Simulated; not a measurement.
# SiSn2: a trial structure relaxed, part 3 of 3

Aim: relax SiSn2 from this start, marcasite type (Pnnm, No. 58), and see where it ends.

DFT PBE, scalar-relativistic, plane waves, PAW. The steps go on from the part before.

## 4. Relaxing cell and atoms

Contents of input.yaml:

```yaml
crystal:
  lattice:
    - [5.3056346788, 0.0, 0.0]
    - [0.0, 7.1011281107, 0.0]
    - [0.0, 0.0, 4.2095696428]
  atoms:
    - { symbol: Si, position: [0.0, 0.0, 0.0] }
    - { symbol: Si, position: [0.5, 0.5, 0.5] }
    - { symbol: Sn, position: [0.2146548505, 0.3598489947, 0.0] }
    - { symbol: Sn, position: [0.7853451495, 0.6401510053, 0.0] }
    - { symbol: Sn, position: [0.7146548505, 0.1401510053, 0.5] }
    - { symbol: Sn, position: [0.2853451495, 0.8598489947, 0.5] }
basis:
  ecutwfc: 420
kpoints:
  mp_grid: { grid: [8, 6, 10] }
hamiltonian:
  xc: pbe
scf:
  occupations: { method: gaussian, width: 0.1 }
output:
  forces: true
  stress: true
  eigenvalues: true
relax:
  adjacent_minimum: "off"
  f_tol: 0.01
  max_steps: 80
  cell: { stress_tol: 0.05 }
```

On the command line:

```sh
> dft run input.yaml --threads 1 --pin off --max-ram 2560MiB --backend cpu --events-out ev --progress --plain --runs-dir out
```

The program printed:

```text
Warning: RAYON_NUM_THREADS=1 ignored (pool sized by the plan → 1); use --threads N
Engine: dft, x86_64-unknown-linux-gnu
Pseudopotentials: kind: paw
Pseudopotential: Si, paw, valence charge 4, recommended cutoff 420 eV (normal), Si.paw
Pseudopotential: Sn, paw, valence charge 14, recommended cutoff 420 eV (normal), Sn.paw
Functional definition: PBE
  parameter kappa = 0.804
  parameter beta = 0.06672455060314922
  exchange = pbe_x(kappa = kappa, mu = beta*pi^2/3)
  correlation = pbe_c(beta = beta)
Crystal: 6 atoms, lattice volume = 158.600 Å³
Basis set: ecut = 420 eV, 3105 PW (Γ), exchange–correlation on 72×96×60 points (8 copies of the dense FFT grid, shifted against one another)
Bands: 39, of which v1, the nominal top of the filled ones, is band 32 counted from 1 (31 counted from 0)
Symmetry: 8 space group operations
Space group: Pnnm (ITA 58), of the structure as read, at distance tolerance 5.4e-5 Å
k-points: 120 of 480
Non-local potential: Si, projectors of the file, l = 0: 2, l = 1: 2, l = 2: 2
Non-local potential: Sn, projectors of the file, l = 0: 2, l = 1: 2, l = 2: 2, l = 3: 2
PAW form: soft (Blöchl's): semilocal exchange-correlation on the pseudo side does not see the compensation charge
PAW one-centre angular grid: Si, 110 points (default); XC on 64 Gauss nodes
PAW one-centre angular grid: Sn, 590 points (default); XC on 64 Gauss nodes
Initial density: superposition of atomic densities (neutral atoms: chi_scale 0, normalization atom), corrected by the library's trained network
Initial wavefunctions: pseudopotential atomic-orbital guess
Functional: x = pbe(κ = 0.804, μ = 0.2195149727645171), c = pbe(β = 0.06672455060314922)
SCF iter   1: F=—  HF=-25367.025352 eV  |F-HF|=—  |Δ(HF+E_count)|=         —  Δρ=1.43e-3  dr2=3.19e-3  ethr=1.77e-3  ⟨swp⟩=7.1  Hψ=20337  notcnv=0
preconditioner: auto → Kerker (q_TF=auto, 2.345 Å⁻¹)  [metal: Δε(μ)=0.008 eV  Ē_g=17.373 eV  σ=0.100 eV  W_gap=0.05  n_scr=36 (ndim 8)  ℏωp=23.6 eV  f_vac=0.000  D(μ)=3.42/eV (n_scr^D=20)]
SCF iter   2: F=—  HF=-25367.023329 eV  |F-HF|=—  |Δ(HF+E_count)|=   2.02e-3  Δρ=1.09e-3  dr2=1.36e-3  ethr=4.99e-6  ⟨swp⟩=2.3  Hψ=9425  notcnv=0
SCF iter   3: F=—  HF=-25367.023382 eV  |F-HF|=—  |Δ(HF+E_count)|=   5.30e-5  Δρ=5.35e-4  dr2=3.73e-4  ethr=2.12e-6  ⟨swp⟩=2.0  Hψ=8293  notcnv=0
SCF iter   4: F=—  HF=-25367.023490 eV  |F-HF|=—  |Δ(HF+E_count)|=   1.08e-4  Δρ=1.57e-4  dr2=2.62e-5  ethr=5.82e-7  ⟨swp⟩=2.0  Hψ=8297  notcnv=0
SCF iter   5: F=—  HF=-25367.023502 eV  |F-HF|=—  |Δ(HF+E_count)|=   1.20e-5  Δρ=5.23e-5  dr2=3.02e-6  ethr=4.09e-8  ⟨swp⟩=2.0  Hψ=7961  notcnv=0
SCF iter   6: F=—  HF=-25367.023501 eV  |F-HF|=—  |Δ(HF+E_count)|=   1.15e-6  Δρ=6.56e-6  dr2=1.00e-7  ethr=1.56e-10  ⟨swp⟩=8.9  Hψ=27773  notcnv=0
SCF iter   7: F=-25367.023501 eV  HF=-25367.023501 eV  |F-HF|=1.30e-8  |Δ(HF+E_count)|=   3.03e-8  Δρ=4.53e-6  dr2=2.98e-8  ethr=1.56e-10  ⟨swp⟩=4.8  Hψ=14914  notcnv=0
SCF 1 converged in 7 iterations: F = -25367.023501 eV  dr2 = 2.98e-8
relax step   1: F+E_penalty+E_count = -25367.02350087 eV  Δ(F+E_penalty+E_count) = +0.000e0 eV  max|allowed force component| = 8.906e-2 eV/Å  Δτ_max = 0.0000 Å  P = +0.066 GPa  Ω = 158.600 Å³  (7 SCF iters, dr2 threshold 1.00e-7 eV, accepted)
Crystal: 6 atoms, lattice volume = 158.432 Å³
Initial density: handed on by an earlier stage of this run
Initial wavefunctions: those handed on with the density
iter 1 solved again at ethr=4.00e-6 eV; its pass at ethr=3.10e-3 eV (dr2=2.56e-3 eV) is discarded
SCF iter   1: F=—  HF=-25367.042993 eV  |F-HF|=—  |Δ(HF+E_count)|=         —  Δρ=1.63e-3  dr2=2.56e-3  ethr=4.00e-6  ⟨swp⟩=2.4  Hψ=28344  notcnv=0
preconditioner: auto → Kerker (q_TF=auto, 2.346 Å⁻¹)  [metal: Δε(μ)=0.029 eV  Ē_g=17.362 eV  σ=0.100 eV  W_gap=0.16  n_scr=38 (ndim 8)  ℏωp=23.6 eV  f_vac=0.000  D(μ)=2.89/eV (n_scr^D=16)]
SCF iter   2: F=—  HF=-25367.042705 eV  |F-HF|=—  |Δ(HF+E_count)|=   2.88e-4  Δρ=9.36e-4  dr2=1.10e-3  ethr=3.99e-6  ⟨swp⟩=1.0  Hψ=4680  notcnv=0
SCF iter   3: F=—  HF=-25367.042573 eV  |F-HF|=—  |Δ(HF+E_count)|=   1.32e-4  Δρ=1.35e-4  dr2=5.81e-5  ethr=1.72e-6  ⟨swp⟩=2.4  Hψ=5968  notcnv=0
SCF iter   4: F=—  HF=-25367.042608 eV  |F-HF|=—  |Δ(HF+E_count)|=   3.54e-5  Δρ=5.76e-5  dr2=7.79e-6  ethr=9.07e-8  ⟨swp⟩=2.5  Hψ=7329  notcnv=0
SCF iter   5: F=—  HF=-25367.042610 eV  |F-HF|=—  |Δ(HF+E_count)|=   1.57e-6  Δρ=1.78e-5  dr2=8.82e-7  ethr=1.22e-8  ⟨swp⟩=3.0  Hψ=8688  notcnv=0
SCF iter   6: F=-25367.042610 eV  HF=-25367.042610 eV  |F-HF|=1.45e-8  |Δ(HF+E_count)|=   2.02e-7  Δρ=4.62e-6  dr2=5.55e-8  ethr=9.37e-10  ⟨swp⟩=6.8  Hψ=18978  notcnv=0
the search or the solves at the SCF's close seem to have found levels that the self-consistency loop had missed (the run counts 2). By its estimate they hold under 1e-12 electrons; where the run keeps them, the occupations were computed again with them
SCF 2 converged in 6 iterations: F = -25367.042610 eV  dr2 = 5.55e-8
relax step   2: F+E_penalty+E_count = -25367.04261021 eV  Δ(F+E_penalty+E_count) = -1.911e-2 eV  max|allowed force component| = 1.089e-1 eV/Å  Δτ_max = 0.0542 Å  P = -0.246 GPa  Ω = 158.432 Å³  energy of the carried Pulay correction = +2.995e-5 eV  (6 SCF iters, dr2 threshold 6.00e-7 eV, accepted)
Crystal: 6 atoms, lattice volume = 158.379 Å³
Basis set: ecut = 420 eV, 3101 PW (Γ), exchange–correlation on 72×96×60 points (8 copies of the dense FFT grid, shifted against one another)
iter 1 solved again at ethr=6.44e-7 eV; its pass at ethr=3.10e-3 eV (dr2=4.12e-4 eV) is discarded
SCF iter   1: F=—  HF=-25367.049302 eV  |F-HF|=—  |Δ(HF+E_count)|=         —  Δρ=6.09e-4  dr2=4.17e-4  ethr=6.44e-7  ⟨swp⟩=3.2  Hψ=25830  notcnv=0
preconditioner: auto → Kerker (q_TF=auto, 2.346 Å⁻¹)  [metal: Δε(μ)=0.016 eV  Ē_g=17.366 eV  σ=0.100 eV  W_gap=0.09  n_scr=38 (ndim 8)  ℏωp=23.6 eV  f_vac=0.000  D(μ)=3.03/eV (n_scr^D=16)]
SCF iter   2: F=—  HF=-25367.049280 eV  |F-HF|=—  |Δ(HF+E_count)|=   2.19e-5  Δρ=3.45e-4  dr2=1.53e-4  ethr=6.44e-7  ⟨swp⟩=1.0  Hψ=4680  notcnv=0
SCF iter   3: F=—  HF=-25367.049261 eV  |F-HF|=—  |Δ(HF+E_count)|=   1.92e-5  Δρ=4.66e-5  dr2=3.92e-6  ethr=2.39e-7  ⟨swp⟩=2.0  Hψ=5511  notcnv=0
SCF iter   4: F=-25367.049261 eV  HF=-25367.049261 eV  |F-HF|=1.37e-7  |Δ(HF+E_count)|=   8.28e-8  Δρ=1.71e-5  dr2=4.75e-7  ethr=9.37e-10  ⟨swp⟩=7.7  Hψ=23182  notcnv=0
SCF 3 converged in 4 iterations: F = -25367.049261 eV  dr2 = 4.75e-7
relax step   3: F+E_penalty+E_count = -25367.04926129 eV  Δ(F+E_penalty+E_count) = -6.651e-3 eV  max|allowed force component| = 2.796e-2 eV/Å  Δτ_max = 0.0187 Å  P = -0.143 GPa  Ω = 158.379 Å³  energy of the carried Pulay correction = +3.936e-5 eV  (4 SCF iters, dr2 threshold 6.00e-7 eV, accepted)
[... 11 lines left out ...]
relax step   4: F+E_penalty+E_count = -25367.05677282 eV  Δ(F+E_penalty+E_count) = -7.512e-3 eV  max|allowed force component| = 7.641e-3 eV/Å  Δτ_max = 0.0188 Å  P = -0.014 GPa  Ω = 158.265 Å³  energy of the carried Pulay correction = +5.967e-5 eV  (6 SCF iters, dr2 threshold 1.83e-7 eV, accepted)
[... 10 lines left out ...]
relax step   5: F+E_penalty+E_count = -25367.05529228 eV  Δ(F+E_penalty+E_count) = +1.481e-3 eV  max|allowed force component| = 9.686e-2 eV/Å  Δτ_max = 0.0411 Å  P = +0.172 GPa  Ω = 158.038 Å³  energy of the carried Pulay correction = +1.002e-4 eV  (6 SCF iters, dr2 threshold 1.98e-7 eV, rejected (line search))
[... 13 lines left out ...]
relax step   6: F+E_penalty+E_count = -25367.06380734 eV  Δ(F+E_penalty+E_count) = -7.035e-3 eV  max|allowed force component| = 1.230e-2 eV/Å  Δτ_max = 0.0150 Å  P = -0.049 GPa  Ω = 158.504 Å³  energy of the carried Pulay correction = +1.700e-5 eV  (9 SCF iters, accepted)
[... 9 lines left out ...]
relax step   7: F+E_penalty+E_count = -25367.06431751 eV  Δ(F+E_penalty+E_count) = -5.102e-4 eV  max|allowed force component| = 1.672e-2 eV/Å  Δτ_max = 0.0027 Å  P = +0.033 GPa  Ω = 158.164 Å³  energy of the carried Pulay correction = +7.764e-5 eV  (5 SCF iters, dr2 threshold 5.52e-8 eV, accepted)
[... 10 lines left out ...]
relax step   8: F+E_penalty+E_count = -25367.06468022 eV  Δ(F+E_penalty+E_count) = -3.627e-4 eV  max|allowed force component| = 1.082e-3 eV/Å  Δτ_max = 0.0070 Å  P = -0.001 GPa  Ω = 158.336 Å³  energy of the carried Pulay correction = +4.695e-5 eV  (5 SCF iters, dr2 threshold 1.75e-8 eV, accepted)
Basis set: ecut = 420 eV, 3097 PW (Γ), exchange–correlation on 80×96×60 points (8 copies of the dense FFT grid, shifted against one another)
Initial wavefunctions: pseudopotential atomic-orbital guess (no wavefunctions were taken with the density)
iter 1 solved again at ethr=3.63e-7 eV; its pass at ethr=3.10e-3 eV (dr2=2.32e-4 eV) is discarded
SCF iter   1: F=—  HF=-25367.065241 eV  |F-HF|=—  |Δ(HF+E_count)|=         —  Δρ=5.52e-5  dr2=6.40e-7  ethr=3.63e-7  ⟨swp⟩=3.1  Hψ=31193  notcnv=0
preconditioner: auto → Kerker (q_TF=auto, 2.346 Å⁻¹)  [metal: Δε(μ)=0.001 eV  Ē_g=17.369 eV  σ=0.100 eV  W_gap=0.01  n_scr=34 (ndim 8)  ℏωp=23.6 eV  f_vac=0.000  D(μ)=2.80/eV (n_scr^D=10)]
SCF iter   2: F=—  HF=-25367.065257 eV  |F-HF|=—  |Δ(HF+E_count)|=   1.60e-5  Δρ=2.98e-5  dr2=1.94e-7  ethr=1.00e-9  ⟨swp⟩=2.7  Hψ=8728  notcnv=0
SCF iter   3: F=—  HF=-25367.065259 eV  |F-HF|=—  |Δ(HF+E_count)|=   1.50e-6  Δρ=1.53e-6  dr2=4.12e-9  ethr=3.03e-10  ⟨swp⟩=2.5  Hψ=8188  notcnv=0
SCF iter   4: F=—  HF=-25367.065259 eV  |F-HF|=—  |Δ(HF+E_count)|=  1.93e-10  Δρ=7.15e-7  dr2=1.63e-9  ethr=6.44e-12  ⟨swp⟩=2.7  Hψ=8773  notcnv=0
SCF iter   5: F=—  HF=-25367.065259 eV  |F-HF|=—  |Δ(HF+E_count)|=  2.62e-10  Δρ=2.67e-7  dr2=1.92e-10  ethr=2.54e-12  ⟨swp⟩=2.0  Hψ=5726  notcnv=0
SCF iter   6: F=-25367.065259 eV  HF=-25367.065259 eV  |F-HF|=7.28e-12  |Δ(HF+E_count)|=  3.64e-11  Δρ=1.10e-7  dr2=1.59e-11  ethr=1.00e-12  ⟨swp⟩=6.7  Hψ=18278  notcnv=0
SCF 9 converged in 6 iterations: F = -25367.065259 eV  dr2 = 1.59e-11
relax step   9: F+E_penalty+E_count = -25367.06525886 eV  Δ(F+E_penalty+E_count) = -5.786e-4 eV  max|allowed force component| = 9.160e-4 eV/Å  Δτ_max = 0.0000 Å  P = +0.000 GPa  Ω = 158.336 Å³  stress off target by 1.81e-2 GPa  SCF on the basis re-selected at this cell (its energy is not comparable with the rows above)  (6 SCF iters)
basis re-selected at this cell: Δ(F+E_penalty+E_count) = -5.786e-4 eV, ΔP = +0.001 GPa vs the last step (what re-selecting the basis moved, of the pressure what is left beyond the Pulay correction that the steps carried, after the strain that the cell walked since its last selection, with what the two solves' SCF thresholds leave and, on support functions, any second-order correction that the steps lacked; it is no measure of the basis error at this ecutwfc). The dense FFT grid was sized anew with the basis: this SCF ran on 40×48×30 points, the steps before it on 36×48×30, so part of this shift can come from that change (see relax.cell in the input reference). This SCF's stress stands 1.81e-2 GPa from its target on what of the cell is left free (relax.cell.stress_tol is 5.00e-2 GPa) and its largest allowed force component is 9.16e-4 eV/Å (relax.f_tol is 1.00e-2 eV/Å): within both
SCF converged after 6 iterations
Free energy (F): -25367.065259 eV
Harris-Foulkes:  -25367.065259 eV  (|F-HF|=7.28e-12)
Internal energy: -25367.051279 eV  (E = F + TS)
E sigma→0 (E₀):  -25367.058269 eV
Entropy (-TS):   -0.013980 eV (-2.330 meV/atom)
Fermi energy:    8.813094 eV
--- Per-component energies (eV) ---
  E_band       = -405.068996
  E_kinetic    = 822.630634
  E_local      = -4044.036449  (includes V_loc(G=0)·N_el)
  E_nonlocal   = -78.340189
  E_hartree    = 2396.568301
  E_xc         = -1639.266020
  E_vxc        = -475.652838  (∫ρ·V_xc dr)
  E_paw        = -17568.482254  (= ΣΔE_a)
  E_vpaw       = -1422.806552  (= ΣTr[D̂ρ^β])
  E_aug_tail   = 0.000012  (compensation charges beyond the density's cutoff)
  E_ewald      = -5256.125314
  E_smearing   = -0.013980  (= −TS)
  E_closure    = 0.000000  (closes the sum)
  Σ components = -25367.065259   (vs F -25367.065259, Δ=0.00e0)
--- Forces (eV/Å), atoms counted from 1 ---
  atom   1  Si     0.00000000     0.00000000     0.00000000
  atom   2  Si     0.00000000     0.00000000     0.00000000
  atom   3  Sn     0.00091600     0.00085409     0.00000000
  atom   4  Sn    -0.00091600    -0.00085409     0.00000000
  atom   5  Sn     0.00091600    -0.00085409     0.00000000
  atom   6  Sn    -0.00091600     0.00085409     0.00000000
  max |Σ_I F_I| component: 2.60e-18 eV/Å
--- Stress (GPa, compression-positive) ---
        0.018140       0.000000       0.000000
        0.000000      -0.008722       0.000000
        0.000000       0.000000      -0.008904
  P = ⅓ Tr σ = 0.0002 GPa (0.002 kbar)
--- Band table (eV; the first three rows and the last of 120) ---
  k-point 0: bands = ["-12.7121", "-12.7069", "-12.6530", "-12.6413", "-12.6392", "-12.6209", "-12.6186", "-12.6185", "-12.6172", "-12.6156", "-12.6140", "-12.6102", "-12.5950", "-12.5930", "-12.5681", "-12.5604", "-12.5533", "-12.5517", "-12.5260", "-12.5034", "-2.3979", "-0.1422", "1.2569", "2.1464", "2.6000", "5.2014", "5.6228", "6.2151", "6.5018", "6.6556", "8.4593", "9.9166", "10.3731", "10.6597", "10.7263", "11.3072", "11.9166", "12.3061", "12.3328"]
  k-point 1: bands = ["-12.7113", "-12.7072", "-12.6528", "-12.6406", "-12.6384", "-12.6209", "-12.6194", "-12.6186", "-12.6163", "-12.6160", "-12.6145", "-12.6083", "-12.5972", "-12.5921", "-12.5675", "-12.5598", "-12.5543", "-12.5524", "-12.5242", "-12.5030", "-2.3102", "-0.0514", "1.3347", "2.2164", "2.5055", "5.1248", "5.7073", "5.8875", "6.2256", "7.0593", "7.7558", "9.8398", "10.1830", "10.2749", "11.0032", "11.0532", "11.8492", "12.5988", "13.1065"]
  k-point 2: bands = ["-12.7095", "-12.7080", "-12.6518", "-12.6389", "-12.6372", "-12.6215", "-12.6212", "-12.6200", "-12.6182", "-12.6147", "-12.6118", "-12.6035", "-12.6027", "-12.5896", "-12.5658", "-12.5588", "-12.5564", "-12.5543", "-12.5195", "-12.5021", "-2.0481", "0.2193", "1.5639", "2.1364", "2.4147", "4.7449", "5.3575", "5.9559", "6.1902", "6.9963", "7.4375", "8.7597", "8.7871", "10.2953", "10.6816", "11.4018", "12.2372", "12.4900", "12.7654"]
  k-point 119: bands = ["-12.7020", "-12.7020", "-12.6429", "-12.6429", "-12.6382", "-12.6382", "-12.6342", "-12.6342", "-12.6168", "-12.6168", "-12.5998", "-12.5998", "-12.5905", "-12.5905", "-12.5596", "-12.5596", "-12.5500", "-12.5500", "-12.5065", "-12.5065", "0.5600", "0.5600", "1.3130", "1.3130", "2.0477", "2.0477", "4.5814", "4.5814", "7.3547", "7.3547", "8.0507", "8.0507", "9.2841", "9.2841", "10.3040", "10.3040", "12.5475", "12.5475", "12.7669"]
--- Relaxed structure (8 steps of the walk, 7 accepted, 1 SCFs on fresh bases) ---
  F+E_penalty+E_count = -25367.06525886 eV   max|allowed force component| = 9.160e-4 eV/Å   (the final SCF, on the basis selected at the relaxed cell)
  cell:  # Å, volume = 158.3362 Å³
    - [5.6423977313527, 0.0, 0.0]
    - [0.0, 6.9120228310415825, 0.0]
    - [0.0, 0.0, 4.0598638592619505]
  atoms:
    - { symbol: Si, position: [2.179724740451671e-19, -2.0357369619470695e-20, 0.0] }
    - { symbol: Si, position: [0.5000000000000001, 0.5, 0.5] }
    - { symbol: Sn, position: [0.2092805844181386, 0.36461458448252937, 0.0] }
    - { symbol: Sn, position: [0.7907194155818617, 0.6353854155174705, 0.0] }
    - { symbol: Sn, position: [0.7092805844181386, 0.13538541551747055, 0.5] }
    - { symbol: Sn, position: [0.2907194155818615, 0.8646145844825293, 0.5] }
```

It took 3.2 min on 1 thread of Intel Xeon 6975P-C (Granite Rapids), shared host; peak memory 0.8 GiB.

Relaxation path:

| step | E - E(step 1) (eV/cell) | largest force component (eV/Å) | pressure (GPa) | volume (Å³) |
| --- | --- | --- | --- | --- |
| 1 | 0.0000 | 0.0891 | 0.07 | 158.60 |
| 2 | -0.0191 | 0.1089 | -0.25 | 158.43 |
| 3 | -0.0258 | 0.0280 | -0.14 | 158.38 |
| 4 | -0.0333 | 0.0076 | -0.01 | 158.26 |
| 5 | -0.0318 | 0.0969 | 0.17 | 158.04 |
| 6 | -0.0403 | 0.0123 | -0.05 | 158.50 |
| 7 | -0.0408 | 0.0167 | 0.03 | 158.16 |
| 8 | -0.0412 | 0.0011 | 0.00 | 158.34 |
| 9 | -0.0418 | 0.0009 | 0.00 | 158.34 |

Step 1 is the start. Step 9 repeats the geometry before it on a plane-wave basis chosen anew for that cell, so its energy need not be comparable with the rows above. Step 5 was tried and not accepted.

|  | before | after | change |
| --- | --- | --- | --- |
| a (Å) | 5.306 | 5.642 | +6.3 % |
| b (Å) | 7.101 | 6.912 | -2.7 % |
| c (Å) | 4.210 | 4.060 | -3.6 % |
| volume (Å³/atom) | 26.43 | 26.39 | -0.2 % |
| shortest distance (Å) | 2.777 | 2.773 | -0.2 % |
| space group (0.01 Å) | Pnnm | Pnnm | same |

Forces and stress were held to the start's 8 operations: a distortion of lower symmetry was not tested.

## 5. Changing settings: eigensolver.kind davidson

Contents of input.yaml:

```yaml
crystal:
  lattice:
    - [5.6423977314, 0.0, 0.0]
    - [0.0, 6.912022831, 0.0]
    - [0.0, 0.0, 4.0598638593]
  atoms:
    - { symbol: Si, position: [0.0, 0.0, 0.0] }
    - { symbol: Si, position: [0.5, 0.5, 0.5] }
    - { symbol: Sn, position: [0.2092805844, 0.3646145845, 0.0] }
    - { symbol: Sn, position: [0.7907194156, 0.6353854155, 0.0] }
    - { symbol: Sn, position: [0.7092805844, 0.1353854155, 0.5] }
    - { symbol: Sn, position: [0.2907194156, 0.8646145845, 0.5] }
basis:
  ecutwfc: 420
kpoints:
  mp_grid: { grid: [8, 6, 10] }
hamiltonian:
  xc: pbe
scf:
  occupations: { method: gaussian, width: 0.1 }
  eigensolver: { kind: davidson }
output:
  forces: true
  eigenvalues: true
  stress: true
```

On the command line:

```sh
> dft run input.yaml --threads 1 --pin off --max-ram 2560MiB --backend cpu --events-out ev --progress --plain --runs-dir out
```

The program printed (excerpt; [...] marks lines left out):

```text
Warning: RAYON_NUM_THREADS=1 ignored (pool sized by the plan → 1); use --threads N
[...]
[... 4 set-up lines as earlier in the session ...]
[...]
Crystal: 6 atoms, lattice volume = 158.336 Å³
[...]
  atom   3  Sn     0.00091772     0.00085151     0.00000000
  atom   4  Sn    -0.00091772    -0.00085151     0.00000000
  atom   5  Sn     0.00091772    -0.00085151     0.00000000
  atom   6  Sn    -0.00091772     0.00085151     0.00000000
[...]
--- Stress (GPa, compression-positive) ---
        0.018177       0.000000      -0.000000
        0.000000      -0.008732      -0.000000
       -0.000000      -0.000000      -0.008881
  P = ⅓ Tr σ = 0.0002 GPa (0.002 kbar)
--- Band table (eV; the first three rows and the last of 120) ---
[...]
```

Wall time 31 s (1 thread of Intel Xeon 6975P-C (Granite Rapids), shared host); peak memory 0.68 GiB.

```
    run     ending  energy change  pressure (GPa)  gap (eV)  force (eV/Å)  cycles     time
 step 4  converged              0             0.0      0.00          0.00       -  3.2 min
variant  converged   0.0 meV/atom             0.0      0.00          0.00       7     31 s
```

Same state: the changed solver leaves the energy within 0.5 meV/atom.

## 6. Results

This closing draws on all 3 parts. Changes of volume or cell count from the first structure of part 1.

Formation energies count from the elements, computed with the same settings in runs not shown here.

```
                          quantity                                                                      value
                              cell  a = 5.642 Å, b = 6.912 Å, c = 4.060 Å, α = 90.00°, β = 90.00°, γ = 90.00°
                       space group                                                              Pnnm (No. 58)
                            volume                                                              26.39 Å³/atom
                   gap on the mesh                                                               none (metal)
formation energy from the elements                                                             +0.235 eV/atom
```

The space group stayed Pnnm, and from the first guess the volume went from 20.18 to 26.39 Å³/atom. The formation energy of +0.24 eV/atom is positive, so the elements lie lower than this structure; another structure of the compound can lie lower.
